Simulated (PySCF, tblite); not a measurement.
# C4H14BNS2: geometry, infrared bands and NMR shifts

What infrared bands and NMR shifts should C4H14BNS2 (`CC[NH2+][BH-](SC)SC`) show?

Computed with tblite 0.8.0 and PySCF 2.14.0, with density-fitted response routines of our own, on a single molecule in the gas phase. Atoms are numbered from 0 throughout.

## (1) The molecule as given

22 atoms, charge 0, multiplicity 1; geometry from: force field or distance geometry start.

Bonds of the start (Å): C0–C1 1.49, C1–N2 1.47, N2–B3 1.51, B3–S4 1.92, S4–C5 1.83, B3–S6 1.87, S6–C7 1.81, C0–H8 1.12, C0–H9 1.10, C0–H10 1.11, C1–H11 1.13, C1–H12 1.09, N2–H13 1.03, N2–H14 1.05, B3–H15 1.19, C5–H16 1.11, C5–H17 1.10, C5–H18 1.10, C7–H19 1.12, C7–H20 1.10, C7–H21 1.11.

## (2) Optimising the geometry with GFN2-xTB

The job: settings as JSON, then the geometry in Å.

```
{"job": {"kind": "relax", "xc": "GFN2-xTB", "basis": "xTB"}, "charge": 0, "multiplicity": 1}
C     -3.093900     0.406100     0.693200
C     -1.939000    -0.086900    -0.106100
N     -0.741300     0.755100     0.031700
B      0.421800    -0.095600    -0.423300
S      1.160400    -1.060500     1.057800
C      1.618800    -2.693800     0.377200
S      1.719800     0.824100    -1.406600
C      2.641500     2.046900    -0.440000
H     -4.011700    -0.057900     0.251500
H     -2.984100     0.080300     1.739900
H     -3.260100     1.499600     0.598600
H     -1.617800    -1.081300     0.326500
H     -2.128900    -0.187300    -1.171100
H     -0.644700     0.959700     1.032600
H     -0.852600     1.654900    -0.492000
H     -0.045400    -0.933600    -1.135200
H      2.664600    -2.860700     0.699800
H      0.930100    -3.491800     0.700200
H      1.582900    -2.650200    -0.721500
H      3.638600     1.661500    -0.106600
H      2.067400     2.438700     0.417300
H      2.863300     2.892000    -1.127200
```

On the command line:

```console
$ OMP_NUM_THREADS=1 python probes_run.py task.json out
```

This one command runs all jobs of the session in turn.

The log of the run:

```text
step      E/eV     max force
  0    -717.09956    2.318
  1    -717.33418    1.233
  2    -717.43658    0.645
  3    -717.50635    0.591
  4    -717.55119    0.469
  5    -717.57924    0.416
  6    -717.60204    0.349
  7    -717.62433    0.330
  8    -717.64376    0.389
  9    -717.65999    0.306
 10    -717.67182    0.210
 11    -717.68024    0.202
 12    -717.68906    0.265
 13    -717.70051    0.340
 14    -717.71361    0.291
 15    -717.72639    0.253
 16    -717.73893    0.275
 17    -717.75276    0.326
 18    -717.76921    0.407
 19    -717.78695    0.338
 20    -717.80136    0.244
 21    -717.81323    0.234
 22    -717.82745    0.265
 23    -717.84264    0.298
 24    -717.85362    0.256
 25    -717.86010    0.211
 26    -717.86450    0.145
 27    -717.86891    0.152
 28    -717.87313    0.168
 29    -717.87586    0.129
 30    -717.87713    0.084
 31    -717.87784    0.071
 32    -717.87853    0.063
 33    -717.87919    0.053
 34    -717.87976    0.054
 35    -717.88022    0.048
 36    -717.88079    0.052
 37    -717.88126    0.046
 38    -717.88173    0.060
 39    -717.88224    0.063
 40    -717.88282    0.057
 41    -717.88343    0.048
 42    -717.88408    0.064
 43    -717.88478    0.066
 44    -717.88545    0.061
 45    -717.88599    0.046
 46    -717.88644    0.042
 47    -717.88693    0.043
 48    -717.88752    0.052
 49    -717.88811    0.059
 50    -717.88859    0.053
 51    -717.88902    0.045
 52    -717.88958    0.052
 53    -717.89034    0.074
 54    -717.89127    0.088
 55    -717.89232    0.094
 56    -717.89356    0.080
 57    -717.89505    0.092
 58    -717.89668    0.087
 59    -717.89827    0.100
 60    -717.89977    0.110
 61    -717.90125    0.110
 62    -717.90233    0.104
 63    -717.90182    0.154
 64    -717.90403    0.076
 65    -717.90460    0.059
 66    -717.90601    0.069
 67    -717.90655    0.072
 68    -717.90767    0.082
 69    -717.90840    0.083
 70    -717.90946    0.079
 71    -717.91062    0.086
 72    -717.91161    0.091
 73    -717.91243    0.106
 74    -717.91351    0.073
 75    -717.91521    0.068
 76    -717.91618    0.072
 77    -717.91729    0.073
 78    -717.91814    0.061
 79    -717.91900    0.062
 80    -717.91969    0.052
 81    -717.92013    0.052
 82    -717.92063    0.045
 83    -717.92113    0.043
 84    -717.92167    0.038
 85    -717.92202    0.033
 86    -717.92233    0.034
 87    -717.92255    0.035
 88    -717.92284    0.034
 89    -717.92329    0.052
 90    -717.92392    0.054
 91    -717.92458    0.047
 92    -717.92518    0.057
 93    -717.92582    0.056
 94    -717.92655    0.055
 95    -717.92726    0.050
 96    -717.92774    0.093
 97    -717.92835    0.054
 98    -717.92891    0.043
 99    -717.92966    0.048
100    -717.93082    0.052
101    -717.93210    0.081
102    -717.93339    0.084
103    -717.93423    0.089
104    -717.93538    0.091
105    -717.93660    0.067
106    -717.93997    0.086
107    -717.94080    0.080
108    -717.94194    0.048
109    -717.94246    0.045
110    -717.94284    0.050
111    -717.94325    0.049
112    -717.94382    0.045
113    -717.94450    0.054
114    -717.94531    0.066
115    -717.94640    0.084
116    -717.94764    0.081
117    -717.94912    0.107
118    -717.95097    0.086
119    -717.95364    0.105
120    -717.95505    0.117
121    -717.95755    0.110
122    -717.96037    0.127
123    -717.96199    0.082
124    -717.96304    0.077
125    -717.96367    0.077
126    -717.96455    0.068
127    -717.96521    0.077
128    -717.96574    0.038
129    -717.96635    0.042
130    -717.96670    0.037
131    -717.96701    0.033
132    -717.96726    0.035
133    -717.96753    0.040
134    -717.96782    0.039
135    -717.96812    0.036
136    -717.96843    0.045
137    -717.96875    0.053
138    -717.96910    0.045
139    -717.96942    0.041
140    -717.96968    0.037
141    -717.96987    0.026
142    -717.97004    0.024
143    -717.97020    0.020
144    -717.97033    0.019
145    -717.97040    0.016
146    -717.97046    0.015
147    -717.97052    0.014
148    -717.97059    0.014
149    -717.97066    0.015
150    -717.97072    0.013
151    -717.97077    0.014
152    -717.97081    0.013
153    -717.97086    0.016
154    -717.97093    0.023
155    -717.97103    0.025
156    -717.97115    0.024
157    -717.97131    0.023
158    -717.97151    0.029
159    -717.97179    0.037
160    -717.97220    0.040
161    -717.97271    0.040
162    -717.97321    0.039
163    -717.97363    0.040
164    -717.97396    0.043
165    -717.97431    0.047
166    -717.97467    0.037
167    -717.97496    0.025
168    -717.97510    0.025
169    -717.97523    0.024
170    -717.97535    0.017
171    -717.97543    0.015
172    -717.97548    0.011
173    -717.97552    0.011
174    -717.97554    0.009
```

Step by step: (not every step is listed)

```csv
step,energy from step 0 (eV),largest force (eV/Å)
0,0.0000,2.3180
1,-0.2346,1.2333
2,-0.3370,0.6454
3,-0.4068,0.5914
4,-0.4516,0.4689
5,-0.4797,0.4159
6,-0.5025,0.3494
7,-0.5248,0.3305
8,-0.5442,0.3892
24,-0.7541,0.2558
40,-0.7833,0.0567
56,-0.7940,0.0805
72,-0.8120,0.0906
88,-0.8233,0.0341
104,-0.8358,0.0914
120,-0.8555,0.1170
136,-0.8689,0.0446
152,-0.8713,0.0127
168,-0.8755,0.0250
169,-0.8757,0.0239
170,-0.8758,0.0165
171,-0.8759,0.0146
172,-0.8759,0.0114
173,-0.8760,0.0110
174,-0.8760,0.0091
```

Distances of close pairs at the start and the end, largest changes first:

```csv
bond,before (Å),after (Å),change (Å)
N2–B3,1.511,1.634,+0.122
C1–H11,1.131,1.092,-0.039
B3–S6,1.870,1.904,+0.034
C0–H8,1.119,1.086,-0.033
C7–H19,1.120,1.087,-0.033
C0–C1,1.489,1.520,+0.031
C7–H21,1.112,1.084,-0.027
N2–H14,1.047,1.021,-0.026
```

The end geometry stands in the next job.

## (3) Infrared spectrum with GFN2-xTB

The job: settings as JSON, then the geometry in Å.

```
{"job": {"kind": "ir", "xc": "GFN2-xTB", "basis": "xTB"}, "charge": 0, "multiplicity": 1}
C     -3.000905     0.675078     0.788247
C     -1.878220    -0.200811     0.257301
N     -0.743238     0.600969    -0.223772
B      0.546147    -0.242944    -0.765843
S      1.239131    -1.108555     0.792722
C      1.798256    -2.672506     0.066336
S      1.662685     1.074773    -1.566498
C      2.271926     1.975262    -0.098774
H     -3.820655     0.054660     1.138328
H     -2.655439     1.281978     1.622584
H     -3.381997     1.334337     0.010448
H     -1.497343    -0.860640     1.039962
H     -2.227666    -0.816948    -0.573319
H     -0.399523     1.186178     0.538750
H     -1.034643     1.221861    -0.980062
H      0.190219    -1.016603    -1.581968
H      2.241814    -3.257440     0.865678
H      0.945599    -3.195862    -0.357481
H      2.534934    -2.463956    -0.703573
H      2.389451     1.272923     0.722356
H      1.578067     2.770383     0.167223
H      3.230990     2.407248    -0.361850
```

The log of the run:

```text
mode    cm-1     km/mol
  1       5.7      4.65
  2      58.4      3.12
  3      70.9      0.36
  4      80.4      2.83
  5     117.3      6.76
  6     120.0      2.13
  7     143.0      1.28
  8     174.8      8.44
  9     187.5     12.19
 10     227.3      4.23
 11     233.6      2.01
 12     272.6      5.49
 13     331.9      0.44
 14     424.9     26.94
 15     562.6     16.05
 16     596.6     34.10
 17     711.3     43.06
 18     728.9     26.71
 19     744.0      8.41
 20     767.6     38.72
 21     839.3      3.22
 22     940.9      5.16
 23     945.0     34.89
 24     948.0     14.43
 25     953.2      1.25
 26     963.9      8.68
 27     977.7     27.49
 28    1004.3     52.31
 29    1038.3     87.51
 30    1083.0     19.95
 31    1107.7    113.48
 32    1203.5    152.74
 33    1214.8     18.39
 34    1275.4      5.67
 35    1317.1      4.75
 36    1322.9      4.47
 37    1327.7     12.26
 38    1416.6      6.08
 39    1453.5      2.43
 40    1456.1      3.75
 41    1458.6      3.15
 42    1471.0      8.29
 43    1473.2      1.81
 44    1491.0      1.43
 45    1496.3      8.23
 46    1498.4     43.59
 47    2563.0     92.46
 48    2990.5     24.66
 49    2992.1      3.37
 50    3000.7      7.88
 51    3012.9      4.56
 52    3019.4     15.61
 53    3032.1      9.60
 54    3033.6     28.79
 55    3039.7     24.32
 56    3052.3      9.53
 57    3060.1      6.00
 58    3065.7     12.37
 59    3306.6      9.68
 60    3317.6      9.35
```

Which atoms move in the most intense modes:

```csv
cm⁻¹,km/mol,atoms
711,43.1,"B3 32 %, N2 24 %, C7 19 %"
768,38.7,"H13 22 %, B3 20 %, H14 20 %, N2 12 %"
1004,52.3,H15 66 %
1038,87.5,"H15 49 %, H14 16 %, B3 10 %"
1108,113.5,"C1 32 %, N2 29 %, H8 10 %"
1204,152.7,"H14 32 %, H13 20 %, N2 10 %, C1 10 %"
1498,43.6,"H13 38 %, H14 38 %"
2563,92.5,H15 93 %
```

## (4) Nuclear shieldings: PBE0/pcSseg-1

Settings changed since step 3:

```diff
@@ -1,2 +1,2 @@
-{"job": {"kind": "ir", "xc": "GFN2-xTB", "basis": "xTB"}, "charge": 0, "multiplicity": 1}
+{"job": {"kind": "nmr", "xc": "PBE0", "basis": "pcSseg-1"}, "charge": 0, "multiplicity": 1}
 C     -3.000905     0.675078     0.788247
```

Level: GIAO PBE0/pcSseg-1 NMR shielding, non-relativistic, gas phase.

The log of the run:

```text
coarse grid: 18424 points
cycle   1  E = -1036.1543123450  dE =  5.736e-01  |g| = 4.166e-01  |ddm| = 4.031e+00
cycle   2  E = -1036.1712610446  dE = -1.695e-02  |g| = 3.825e-01  |ddm| = 1.119e+00
cycle   3  E = -1036.2097153249  dE = -3.845e-02  |g| = 5.949e-02  |ddm| = 4.857e-01
cycle   4  E = -1036.2103287483  dE = -6.134e-04  |g| = 2.771e-02  |ddm| = 7.143e-02
cycle   5  E = -1036.2104902456  dE = -1.615e-04  |g| = 5.805e-03  |ddm| = 2.940e-02
cycle   6  E = -1036.2104979757  dE = -7.730e-06  |g| = 1.871e-03  |ddm| = 9.246e-03
final grid: 165736 points
cycle   7  E = -1036.2590756462  dE = -5.126e-05  |g| = 1.298e-02  |ddm| = 3.728e-02
cycle   8  E = -1036.2590548411  dE =  2.081e-05  |g| = 1.585e-02  |ddm| = 2.767e-02
cycle   9  E = -1036.2591180252  dE = -6.318e-05  |g| = 1.000e-03  |ddm| = 1.629e-02
cycle  10  E = -1036.2591182361  dE = -2.109e-07  |g| = 2.913e-04  |ddm| = 1.126e-03
cycle  11  E = -1036.2591182540  dE = -1.793e-08  |g| = 6.190e-05  |ddm| = 2.819e-04
cycle  12  E = -1036.2591182549  dE = -8.724e-10  |g| = 2.447e-05  |ddm| = 9.520e-05
converged SCF energy = -1036.2591182549

GIAO shielding tensors (ppm)
atom      isotropic    diamagn.    paramagn.     s11        s22        s33       span
  0 C      169.049     246.243     -77.194    154.254    164.784    188.109     33.854
  1 C      144.454     246.017    -101.563    120.298    140.408    172.657     52.359
  2 N      175.196     324.651    -149.455    127.702    190.775    207.112     79.410
  3 B      103.242     189.959     -86.718     85.756    109.182    114.787     29.031
  4 S      697.090    1061.405    -364.315    565.133    661.719    864.418    299.284
  5 C      168.842     250.168     -81.325    152.412    165.451    188.665     36.253
  6 S      631.823    1059.171    -427.349    561.243    612.678    721.547    160.304
  7 C      174.553     252.659     -78.106    162.934    168.851    191.873     28.939
  8 H       30.309      26.431       3.879     25.582     27.170     38.176     12.594
  9 H       30.710      29.091       1.619     26.416     29.382     36.332      9.916
 10 H       30.631      28.189       2.443     26.293     28.697     36.904     10.612
 11 H       27.758      31.590      -3.833     20.612     29.716     32.945     12.333
 12 H       29.007      31.077      -2.070     23.565     29.567     33.887     10.322
 13 H       29.048      36.822      -7.773     23.437     30.385     33.323      9.886
 14 H       28.694      34.559      -5.865     21.085     29.004     35.994     14.909
 15 H       28.449      32.720      -4.271     27.269     27.988     30.091      2.821
 16 H       29.907      29.308       0.598     24.070     26.764     38.885     14.815
 17 H       29.558      30.784      -1.226     23.304     28.016     37.353     14.049
 18 H       29.475      29.901      -0.426     22.977     28.114     37.335     14.358
 19 H       28.875      32.243      -3.368     22.529     30.495     33.602     11.073
 20 H       30.236      32.101      -1.865     24.303     28.115     38.292     13.989
 21 H       29.738      29.539       0.199     23.820     26.612     38.781     14.961
```

Wall time 43 s (1 thread of Arm Neoverse V2, shared host); peak memory 1.1 GiB.

Shifts follow as δ = σ(reference) − σ, with reference shieldings (ppm) from runs at the same level and on the same kind of geometry: ¹H TMS 31.72, ¹³C TMS 186.9, ¹⁵N NH3 267.7, ¹¹B BF3·OEt2 100.1, ³³S CS2 504. The references are single molecules in the gas phase, so shifts against H2O, NH3, PH3, H3PO4 or CFCl3 are not on the usual liquid scales and can be off by tens of ppm. Atoms listed in one row are averaged.

```csv
atoms,environment,σ (ppm),δ (ppm),δ scaled to CDCl3
C1,sp3 CH2 bonded to N,144.5,42.5,39.5
C0,methyl carbon,169.0,17.9,15.5
"C5, C7",methyl carbon bonded to S,171.7,15.2,8.5
"H11, H12",hydrogen on an sp3 CH2 bonded to N,28.38,3.34,3.25
H15,"hydrogen on a boron bonded to N, 2 S",28.45,3.27,–
"H13, H14",hydrogen on a donor nitrogen of a Lewis adduct,28.87,2.85,–
"H16, H17, H18, H19, H20, H21",hydrogen on a methyl carbon bonded to S,29.63,2.09,2.07
"H8, H9, H10",hydrogen on a methyl carbon,30.55,1.17,1.21
N2,donor nitrogen of a Lewis adduct,175.2,92.5,–
B3,"boron bonded to N, 2 S, H",103.2,-3.2,–
"S4, S6","sulfur bonded to C, B",664,-161,–
```

The scaled column applies a straight-line fit of computed shieldings to shifts measured in CDCl3, with any fitted terms for Cl, Br or S neighbours (root-mean-square error 0.16 ppm for H, 1.9 ppm for C).

The run also stored atomic charges by several schemes (e):

```csv
atoms,Mulliken,IAO,Hirshfeld,ESP fit
C0,-0.28,-0.43,-0.11,-0.44
C1,-0.11,-0.15,0.00,0.55
N2,-0.42,-0.28,-0.05,-0.70
B3,0.02,-0.23,0.00,0.45
"S4, S6",-0.28,-0.09,-0.12,-0.41
"C5, C7",-0.38,-0.50,-0.13,-0.16
```

Mayer bond orders: C0–C1 1.06, C1–N2 0.91, N2–B3 0.58, B3–S4 0.97, S4–C5 1.00, B3–S6 0.96, S6–C7 0.99.

## (5) Outcome

| quantity | value |
| --- | --- |
| strongest single infrared mode (GFN2-xTB) | 1204 cm⁻¹, 153 km/mol |
| zero-point energy (GFN2-xTB) | 115.4 kcal/mol |
| ¹³C shifts against TMS (PBE0/pcSseg-1, means over atoms taken as alike) | 42.5, 17.9, 15.2 ppm |
| ¹H shifts against TMS (PBE0/pcSseg-1, means over atoms taken as alike) | 3.34, 3.27, 2.85, 2.09, 1.17 ppm |
| ¹⁵N shifts against NH3 (PBE0/pcSseg-1) | 92.5 ppm |
| ¹¹B shifts against BF3·OEt2 (PBE0/pcSseg-1) | -3.2 ppm |
| ³³S shifts against CS2 (PBE0/pcSseg-1, means over atoms taken as alike) | -161 ppm |

**Reading.** Relaxing lowered the energy by 0.876 eV in 174 steps; the close pair that moved most is N2–B3, from 1.511 to 1.634 Å. All 60 modes are real, so the xTB geometry is a minimum. The strongest single mode, at 1204 cm⁻¹, is carried by H14, H13, N2, C1. Unscaled tight-binding wavenumbers are off by several per cent, some by more. Its intensities can rank the bands wrongly. The most deshielded carbon is C1 (sp3 CH2 bonded to N), at 42.5 ppm: pulled downfield by the heteroatom. The most deshielded hydrogen is H11, H12 (mean) (hydrogen on an sp3 CH2 bonded to N), at 3.34 ppm: its carbon carries N, hence the downfield position. At PBE0/pcSseg-1: Shielding is most anisotropic at S4, S6 (span 230 ppm, paramagnetic term -396 ppm).
